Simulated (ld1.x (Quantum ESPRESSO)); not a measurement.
# Pseudopotential generation for platinum: RRKJ, PBEsol

Aim: build the potential from the settings below, then test how well it stands in for the atom: other configurations, scattering, ghost states and the plane-wave cutoff that it needs.

The numbers are computed with ld1.x (Quantum ESPRESSO) 7.5 (PBEsol, scalar-relativistic, spin-unpolarised reference atom).

## (1) The atom and the settings

The settings as typed:

* element: platinum (Pt, Z = 78)
* type: norm-conserving RRKJ (Kleinman–Bylander form)
* frozen core: [Xe] 4f14
* valence charge: 10
* reference configuration: 5d9 6s0.5 6p0.5
* partial waves: 6s (bound): rc 2.10 bohr; 6p (bound): rc 3.50 bohr; 5d (bound): rc 1.30 bohr
* local potential: all-electron potential smoothed inside 1.25 bohr (lloc = -2)
* core correction: a·sin(br)/r model core inside 0.95 bohr

An earlier all-electron run gives the scale for the radii.

All-electron outer shells of the reference configuration (PBEsol, scalar-relativistic, ld1.x):

```json
{"shell": "4f", "level (eV)": "-71.21", "outermost node (bohr)": "–", "outermost maximum (bohr)": "0.38"}
{"shell": "5p", "level (eV)": "-57.14", "outermost node (bohr)": "0.53", "outermost maximum (bohr)": "0.98"}
{"shell": "5d", "level (eV)": "-7.22", "outermost node (bohr)": "0.57", "outermost maximum (bohr)": "1.26"}
{"shell": "6s", "level (eV)": "-6.50", "outermost node (bohr)": "1.14", "outermost maximum (bohr)": "2.35"}
{"shell": "6p", "level (eV)": "-1.36", "outermost node (bohr)": "1.36", "outermost maximum (bohr)": "3.51"}
```

## (2) Generation

Pt.in reads:

```
 &input
   title='Pt', zed=78., rel=1, dft='PBESOL', iswitch=3,
   config='[Xe] 4f14 5d9 6s0.5 6p0.5',
   nld=3, rlderiv=3.80, eminld=-3.0, emaxld=5.0, deld=0.02
 /
 &inputp
   pseudotype=2, tm=.false., rho0=0.01, lloc=-2, rcloc=1.25,
   nlcc=.true., rcore=0.95,
   file_pseudopw='Pt.UPF', file_wfcaegen='ae.wfc', file_wfcncgen='nc.wfc', file_beta='beta', file_chi='chi'
 /
3
6S  1  0   0.50   0.00  2.10  2.10  0.0
6P  2  1   0.50   0.00  3.50  3.50  0.0
5D  3  2   9.00   0.00  1.30  1.30  0.0
 &test
   configts(1)='5d9 6s0.5 6p0.5'
 /
```

Command:

```
$ ld1.x < Pt.in > Pt.out
```

Output in Pt.out (without the banner and most projector matrices):

```text
     Program LD1 v.7.5
     --------------------------- All-electron run ----------------------------

     Pt
     scalar relativistic calculation

     atomic number is 78.00
     dft =PBESOL   lsd =0 sic =0 latt =0  beta=0.20 tr2=1.0E-14
     Exchange-correlation= PBESOL
                           (   1   4  10   8   0   0   0)
     mesh =1277 r(mesh) =  98.81913 a.u. xmin = -7.00 dx = 0.01250
     1 Ry =  13.60569312 eV, c = 137.03599908

     n l     nl                  e(Ry)          e(Ha)          e(eV)
     1 0     1S 1( 2.00)     -5763.2071     -2881.6036    -78412.4276
     2 0     2S 1( 2.00)     -1012.5203      -506.2601    -13776.0401
     2 1     2P 1( 6.00)      -877.5016      -438.7508    -11939.0181
     3 0     3S 1( 2.00)      -237.8795      -118.9397     -3236.5154
     3 1     3P 1( 6.00)      -198.5698       -99.2849     -2701.6803
     4 0     4S 1( 2.00)       -51.1536       -25.5768      -695.9799
     4 1     4P 1( 6.00)       -38.2634       -19.1317      -520.6004
     3 2     3D 1(10.00)      -155.9558       -77.9779     -2121.8867
     5 0     5S 1( 2.00)        -7.5682        -3.7841      -102.9709
     5 1     5P 1( 6.00)        -4.2000        -2.1000       -57.1441
     4 2     4D 1(10.00)       -22.6196       -11.3098      -307.7548
     4 3     4F 1(14.00)        -5.2342        -2.6171       -71.2145
     5 2     5D 1( 9.00)        -0.5307        -0.2654        -7.2205
     6 0     6S 1( 0.50)        -0.4776        -0.2388        -6.4983
     6 1     6P 1( 0.50)        -0.0996        -0.0498        -1.3548

     final scf error:  8.4E-15 reached in  34 iterations

     Etot =  -36816.548549 Ry,  -18408.274274 Ha, -500914.661400 eV

     Ekin =   41068.068608 Ry,   20534.034304 Ha,  558759.538632 eV
     Encl =  -91504.668559 Ry,  -45752.334279 Ha,-1244984.439729 eV
     Eh   =   14318.033206 Ry,    7159.016603 Ha,  194806.765925 eV
     Exc  =    -697.981804 Ry,    -348.990902 Ha,   -9496.526228 eV

     normalization and overlap integrals

     s(1S/1S) =  1.000000  <r> =   0.0171  <r2> =    0.0004  r(max) =   0.0106
     s(2S/2S) =  1.000000  <r> =   0.0724  <r2> =    0.0062  r(max) =   0.0612
     s(2P/2P) =  1.000000  <r> =   0.0652  <r2> =    0.0052  r(max) =   0.0507
     s(3S/3S) =  1.000000  <r> =   0.1871  <r2> =    0.0401  r(max) =   0.1726
     s(3P/3P) =  1.000000  <r> =   0.1882  <r2> =    0.0411  r(max) =   0.1726
     s(4S/4S) =  1.000000  <r> =   0.4151  <r2> =    0.1945  r(max) =   0.3890
     s(4P/4P) =  1.000000  <r> =   0.4420  <r2> =    0.2221  r(max) =   0.4089
     s(3D/3D) =  1.000000  <r> =   0.1705  <r2> =    0.0340  r(max) =   0.1396
     s(5S/5S) =  1.000000  <r> =   0.9522  <r2> =    1.0180  r(max) =   0.8657
     s(5P/5P) =  1.000000  <r> =   1.1045  <r2> =    1.3821  r(max) =   0.9810
     s(4D/4D) =  1.000000  <r> =   0.4683  <r2> =    0.2536  r(max) =   0.4193
     s(4F/4F) =  1.000000  <r> =   0.5162  <r2> =    0.3248  r(max) =   0.3842
     s(5D/5D) =  1.000000  <r> =   1.6830  <r2> =    3.4318  r(max) =   1.2596
     s(6S/6S) =  1.000000  <r> =   2.8678  <r2> =    9.4613  r(max) =   2.3532
     s(6P/6P) =  1.000000  <r> =   4.8130  <r2> =   27.9984  r(max) =   3.5106

     ------------------------ End of All-electron run ------------------------

     --------------------- Generating NC pseudopotential ---------------------

      Generating local potential from pseudized AE potential:
      Matching radius rcloc =   1.2500
      Enforcing V''(0)=0 (lloc=-2)

      Local pseudo, rcloc= 1.244 Estimated cut-off energy=    20.64 Ry

      Computing core charge for nlcc:

       r > 0.96 : true rho core
       r < 0.96 : rho core = a sin(br)/r    a=  25.03  b=   2.55

      Integrated core pseudo-charge :  15.34

      Wfc   6S  rcut= 2.103  Estimated cut-off energy=        9.57 Ry
      Using 4 Bessel functions for this wfc, rho(0) = 0.010
      This function has    0 nodes for 0 < r <    2.103

      Wfc   6P  rcut= 3.467  Estimated cut-off energy=       14.43 Ry
      This function has    0 nodes for 0 < r <    3.467

      Wfc   5D  rcut= 1.308  Estimated cut-off energy=      134.52 Ry
      This function has    0 nodes for 0 < r <    1.308

     ------------------- End of pseudopotential generation -------------------

     [... the all-electron block is printed once more ...]


     Computing logarithmic derivative in   3.80783
     Computing logarithmic derivative in   3.80783
     Computing the partial wave expansion
     R is outside the sphere for l=    0 j= 0.00
     R is outside the sphere for l=    1 j= 0.00
     R is outside the sphere for l=    2 j= 0.00

     ---------------------- Testing the pseudopotential ----------------------

     Pt
     scalar relativistic calculation

     atomic number is 78.00   valence charge is 10.00
     dft =PBESOL   lsd =0 sic =0 latt =0  beta=0.20 tr2=1.0E-14
     mesh =1277 r(mesh) =  98.81913 xmin = -7.00 dx = 0.01250

     n l     nl             e AE (Ry)        e PS (Ry)    De AE-PS (Ry)
     3 2     5D   1( 9.00)       -0.53070       -0.53070       -0.00000
     1 0     6S   1( 0.50)       -0.47761       -0.47761        0.00000
     2 1     6P   1( 0.50)       -0.09957       -0.09957        0.00000

     eps = 9.5E-16  iter =  4

     Etot =  -36816.548549 Ry,  -18408.274274 Ha, -500914.661400 eV
     Etotps =   -82.254044 Ry,     -41.127022 Ha,   -1119.123280 eV

     Ekin =      41.073791 Ry,      20.536896 Ha,     558.837397 eV
     Encl =    -133.880340 Ry,     -66.940170 Ha,   -1821.534822 eV
     Ehrt =      49.605449 Ry,      24.802725 Ha,     674.916517 eV
     Ecxc =     -41.891666 Ry,     -20.945833 Ha,    -569.965146 eV
     (Ecc =     -29.042914 Ry,     -14.521457 Ha,    -395.148978 eV)
     Epseu=       2.838721 Ry,       1.419361 Ha,      38.622774 eV

     ---------------------- End of pseudopotential test ----------------------
```

It took 2.3 s on 1 thread of Neoverse-V1, shared host. (Generation and the later configuration tests together.)

Partial waves on a coarse radial grid (AE all-electron, PS pseudo):

```csv
r (bohr),6s AE,6s PS
0.175,-0.0912,0.0819
0.350,0.1913,0.1337
0.525,-0.0953,0.1453
0.700,-0.2998,0.1332
0.875,-0.2692,0.1298
1.050,-0.1045,0.1626
1.225,0.0965,0.2389
1.400,0.2807,0.3436
1.575,0.4281,0.4516
1.750,0.5352,0.5422
1.925,0.6062,0.6072
2.100,0.6472,0.6472
2.275,0.6646,0.6646
2.450,0.6642,0.6642
2.625,0.6507,0.6507
2.800,0.6277,0.6277
2.975,0.5985,0.5985
3.150,0.5651,0.5651
3.325,0.5296,0.5296
3.500,0.4932,0.4932
3.675,0.4568,0.4568
3.850,0.4213,0.4213
4.025,0.3871,0.3871
4.200,0.3546,0.3546
4.375,0.3239,0.3239
4.550,0.2951,0.2951
```

(Continued in part 2 of 2.)
